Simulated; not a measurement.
**Ag2P: a trial structure relaxed**

Where does Ag2P go from the start given, CaC2 type (I4/mmm, No. 139)?

Program: an electronic-structure code. Level of theory: DFT PBE, scalar-relativistic, plane waves, PAW. These are calculated values, not measurements.

### 1 The system as given

It takes space group I4/mmm (No. 139, tetragonal). Conventional cell: a = 4.167 Å, b = 4.167 Å, c = 6.834 Å, α = 90.00°, β = 90.00°, γ = 90.00°. Ag (site symmetry 4mm) has 1 Ag at 1.27 Å as nearest neighbours. P (site symmetry 4/mmm) has 10 Ag at 2.78 to 3.01 Å as nearest neighbours.

Structure file:

```cif
data_structure
_symmetry_space_group_name_H-M 'I4/mmm'
_symmetry_Int_Tables_number 139
_cell_length_a 4.1668
_cell_length_b 4.1668
_cell_length_c 6.8339
_cell_angle_alpha 90.000
_cell_angle_beta 90.000
_cell_angle_gamma 90.000
_cell_volume 118.65
loop_
_atom_site_label
_atom_site_type_symbol
_atom_site_symmetry_multiplicity
_atom_site_Wyckoff_symbol
_atom_site_fract_x
_atom_site_fract_y
_atom_site_fract_z
_atom_site_occupancy
Ag1 Ag 4 e 0.50000 0.50000 0.09300 1
P1 P 2 a 0.00000 0.00000 0.00000 1
```

### 2 A first look at the start

File input.yaml:

```yaml
crystal:
  lattice:
    - [-2.0833809131, 2.0833809131, 3.4169589269]
    - [2.0833809131, -2.0833809131, 3.4169589269]
    - [2.0833809131, 2.0833809131, -3.4169589269]
  atoms:
    - { symbol: Ag, position: [0.593, 0.593, 0.0] }
    - { symbol: Ag, position: [0.407, 0.407, 0.0] }
    - { symbol: P, position: [0.0, 0.0, 0.0] }
basis:
  ecutwfc: 420
kpoints:
  mp_grid: { grid: [6, 6, 6] }
hamiltonian:
  xc: pbe
scf:
  occupations: { method: gaussian, width: 0.1 }
  lower_state_search: "off"
output:
  forces: true
  stress: true
  eigenvalues: true
```

Launch:

```bash
$ dft run input.yaml --threads 1 --pin off --max-ram 2560MiB --backend cpu --events-out ev --progress --plain --runs-dir out
```

The program printed, shortened:

```text
Warning: RAYON_NUM_THREADS=1 ignored (pool sized by the plan → 1); use --threads N
[...]
Pseudopotentials: kind: paw
Pseudopotential: Ag, paw, valence charge 19, recommended cutoff 420 eV (normal), Ag.paw
Pseudopotential: P, paw, valence charge 5, recommended cutoff 420 eV (normal), P.paw
Functional definition: PBE
[...]
Crystal: 3 atoms, lattice volume = 59.325 Å³
Basis set: ecut = 420 eV, 1175 PW (Γ), exchange–correlation on 64×64×64 points (8 copies of the dense FFT grid, shifted against one another)
Bands: 26, of which v1, the nominal top of the filled ones, is band 22 counted from 1 (21 counted from 0)
Symmetry: 16 space group operations
Space group: I4/mmm (ITA 139), of the structure as read, at distance tolerance 3.9e-5 Å
[...]
SCF iter  10: F=-15847.961591 eV  HF=-15847.961591 eV  |F-HF|=1.12e-8  |Δ(HF+E_count)|=   2.14e-7  Δρ=7.14e-6  dr2=2.60e-8  ethr=2.33e-10  ⟨swp⟩=6.1  Hψ=3881  notcnv=0
[...]
SCF converged after 10 iterations
Free energy (F): -15847.961591 eV
[...]
E sigma→0 (E₀):  -15847.951874 eV
Entropy (-TS):   -0.019433 eV (-6.478 meV/atom)
Fermi energy:    12.369293 eV
[...]
--- Forces (eV/Å), atoms counted from 1 ---
  atom   1  Ag     0.00000000    -0.00000000   430.59955001
  atom   2  Ag     0.00000000    -0.00000000  -430.59955001
  atom   3  P      0.00000000     0.00000000     0.00000000
[...]
--- Stress (GPa, compression-positive) ---
       -8.601719      -0.000000       0.000000
       -0.000000      -8.601719       0.000000
        0.000000       0.000000    1466.624922
  P = ⅓ Tr σ = 483.1405 GPa (4831.405 kbar)
--- Band table (eV; the first three rows and the last of 30) ---
[... band rows left out ...]
[...]
```

Wall time 5.7 s (1 thread of Intel Xeon Platinum 8259CL at 2.50GHz (Skylake/Cascade Lake), shared host); peak memory 0.4 GiB.

The probe gives pressure 483.1 GPa, largest force 430.60 eV/Å, gap on this mesh none (metal). Stress or forces are large, so a loose relaxation on a coarse mesh comes first.

(Continued in part 2 of 4.)
